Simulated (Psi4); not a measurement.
# wB97M-V/aug-cc-pVDZ run of Li2H2O2 ((LiOH)2 ring)

Aim: the vertical ionisation energy of Li2H2O2 ((LiOH)2 ring) at wB97M-V/aug-cc-pVDZ, from 2 runs. 

The calculation is run with Psi4 1.11.

3 further runs of the same task are left out: 3 set aside as unsound or not needed.

## 1. Starting point

The species is Li2H2O2 (6 atoms), meant as a singlet with charge 0. Geometry: a GFN2-xTB relaxation, a rough one for these elements and not checked as a minimum.

Bond lengths: Li1–O2 1.747 Å, O2–Li3 1.747 Å, Li1–O4 1.748 Å, Li3–O4 1.748 Å, O2–H5 0.955 Å, O4–H6 0.955 Å. Angles: Li1–O2–Li3 79.6°, O2–Li1–O4 100.4°, O2–Li3–O4 100.4°, Li1–O4–Li3 79.6°, Li1–O2–H5 140.2°, Li3–O2–H5 140.2°, Li1–O4–H6 140.3°, Li3–O4–H6 140.2°.

## 2. The energy at wB97M-V/aug-cc-pVDZ

h2li2o2.in

```
memory 1600 MB

molecule {
  0 1
  Li     1.52587826    -0.36842101     1.41597179
  O     -0.67423538     2.08971584     1.27074633
  Li    -1.52189093     0.37218156    -1.41784261
  O      0.67536922    -2.08924341    -1.27114317
  H     -1.15069203     3.57902790     2.17174885
  H      1.14555198    -3.58326088    -2.16948118
  units bohr
  symmetry c1
  no_reorient
  no_com
}

set {
  basis aug-cc-pVDZ
  puream true
  e_convergence 1e-09
  d_convergence 1e-08
  scf_type pk
  dft_radial_points 99
  dft_spherical_points 590
}

result, w = energy("wb97m-v", return_wfn=True)
```

Run with:

```sh
$ psi4 -i h2li2o2.in -o h2li2o2.out -n 1
```

h2li2o2.out:

```text
[...]
  Running in c1 symmetry.
[...]
  Nuclear repulsion =   57.604543558273463
[...]
  Multiplicity = 1
[...]
  Nalpha       = 12
  Nbeta        = 12
[...]
    Number of basis functions: 110
[...]
   @RKS iter   1:  -166.23117436028619   -8.79108e-01   1.08871e-02 ADIIS/DIIS
[...]
   @RKS iter  11:  -166.82043040073702   -3.38218e-12   2.02256e-09 DIIS
[...]
    Orbital Energies [Eh]
    ---------------------
    Doubly Occupied:
       1A    -19.264686     2A    -19.264681     3A     -2.042608
       4A     -2.039711     5A     -1.017376     6A     -1.013924
       7A     -0.532705     8A     -0.492782     9A     -0.373422
      10A     -0.364250    11A     -0.363800    12A     -0.339959
[...]
  @RKS Final Energy:  -166.82043040073702
   => Energetics <=
    Nuclear Repulsion Energy =             57.6045435582734626
    One-Electron Energy =                -344.9629578683068871
    Two-Electron Energy =                 135.9645087335273104
    DFT Exchange-Correlation Energy =     -15.5269603226014237
    Empirical Dispersion Energy =           0.0000000000000000
    VV10 Nonlocal Energy =                  0.1004354983705004
    Total Energy =                       -166.8204304007370240
[...]
 Multipole Moments:
 ------------------------------------------------------------------------------------
     Multipole            Electronic (a.u.)      Nuclear  (a.u.)        Total (a.u.)
 ------------------------------------------------------------------------------------
 L = 1.  Multiply by 2.5417464519 to convert [e a0] to [Debye]
 Dipole X            :         -0.0159823            0.0158927           -0.0000896
 Dipole Y            :         -0.0097080            0.0108281            0.0011201
 Dipole Z            :          0.0066478           -0.0065195            0.0001283
 Magnitude           :                                                    0.0011310
[...]
```

It took 2.3 min on 1 thread of Intel Xeon Platinum 8275CL at 3.00GHz (Skylake/Cascade Lake), shared host; peak memory 0.71 GiB.

## 3. The doublet cation at the same level

h2li2o2.xyz

```xyz
6
H2Li2O2
Li     0.807460    -0.194960     0.749300
O     -0.356790     1.105830     0.672450
Li    -0.805350     0.196950    -0.750290
O      0.357390    -1.105580    -0.672660
H     -0.608920     1.893940     1.149240
H      0.606200    -1.896180    -1.148040
```

run_ase.py

```python
import numpy as np
from ase.calculators.psi4 import Psi4
from ase.io import read

mol = read('h2li2o2.xyz')
calc = Psi4(atoms=mol, method='wb97m-v', basis='aug-cc-pVDZ', memory='1600MB', num_threads=1, charge=1, multiplicity=2, label='psi4-calc', reference='uks')
calc.psi4.set_options({'puream': True, 'e_convergence': 1e-09, 'd_convergence': 1e-08, 'scf_type': 'pk', 'dft_radial_points': 99, 'dft_spherical_points': 590, 'maxiter': 200})
mol.calc = calc

print(f'energy: {mol.get_potential_energy():.6f} eV')
```

Run with:

```sh
$ python run_ase.py
```

psi4-calc.dat:

```text
[...]
  Running in c1 symmetry.
[...]
  Nuclear repulsion =   57.604543519962611
[...]
  Multiplicity = 2
[...]
  Nalpha       = 12
  Nbeta        = 11
[...]
    Number of basis functions: 110
[...]
   @UKS iter   1:  -166.21355282772817   -8.61486e-01   7.24469e-03 ADIIS/DIIS
[...]
   @UKS iter  12:  -166.47364771944646   -5.63801e-10   8.43374e-09 DIIS
[...]
   @S^2 Observed:                7.641135337E-01
[...]
    Orbital Energies [Eh]
    ---------------------
    Alpha Occupied:
       1A    -19.590072     2A    -19.589605     3A     -2.293750
       4A     -2.290663     5A     -1.333527     6A     -1.330374
       7A     -0.832541     8A     -0.795084     9A     -0.693126
      10A     -0.676089    11A     -0.674797    12A     -0.666171
    Alpha Virtual:
      13A     -0.150812    14A     -0.123171    15A     -0.107163
      16A     -0.102657    17A     -0.084211    18A     -0.071177
      19A     -0.063404    20A     -0.057397    21A     -0.054568
      22A     -0.049220    23A     -0.046570    24A     -0.044817
      25A     -0.033584    26A     -0.030536    27A     -0.029764
[...]
  @UKS Final Energy:  -166.47364771944646
   => Energetics <=
    Nuclear Repulsion Energy =             57.6045435199626112
    One-Electron Energy =                -338.0090611824598454
    Two-Electron Energy =                 129.2023570587753909
    DFT Exchange-Correlation Energy =     -15.3690375704522193
    Empirical Dispersion Energy =           0.0000000000000000
    VV10 Nonlocal Energy =                  0.0975504547276059
    Total Energy =                       -166.4736477194464612
[...]
 Multipole Moments:
 ------------------------------------------------------------------------------------
     Multipole            Electronic (a.u.)      Nuclear  (a.u.)        Total (a.u.)
 ------------------------------------------------------------------------------------
 L = 1.  Multiply by 2.5417464519 to convert [e a0] to [Debye]
 Dipole X            :          0.0052301           -0.0045566            0.0006735
 Dipole Y            :          0.0015110           -0.0039975           -0.0024865
 Dipole Z            :         -0.0039038            0.0020676           -0.0018362
 Magnitude           :                                                    0.0031635
[...]
```

On the terminal:

```text
energy: -4529.978691 eV
```

It took 2.9 min on 1 thread of Intel Xeon Platinum 8275CL at 3.00GHz (Skylake/Cascade Lake), shared host; peak memory 0.73 GiB.

## 4. Outcome

Level: wB97M-V/aug-cc-pVDZ.

| quantity | value |
| --- | --- |
| singlet Li2H2O2: total energy | -166.82043 Eh |
| singlet Li2H2O2: dipole moment | 0.00 D |
| singlet Li2H2O2: HOMO energy | -9.25 eV |
| singlet Li2H2O2: LUMO energy | -0.02 eV |
| singlet Li2H2O2: HOMO–LUMO gap | 9.23 eV |
| doublet cation: total energy | -166.47365 Eh |
| doublet cation: HOMO energy (highest over α and β) | -15.36 eV |
| doublet cation: LUMO energy (lowest over α and β) | -9.70 eV |
| doublet cation: ⟨S²⟩ | 0.764 |
| vertical ionisation energy (to the doublet cation) | 9.436 eV |

In words: The vertical ionisation energy comes to 9.44 eV (910 kJ/mol). The negative HOMO energy of the first species, 9.25 eV, lies 0.19 eV below that difference.
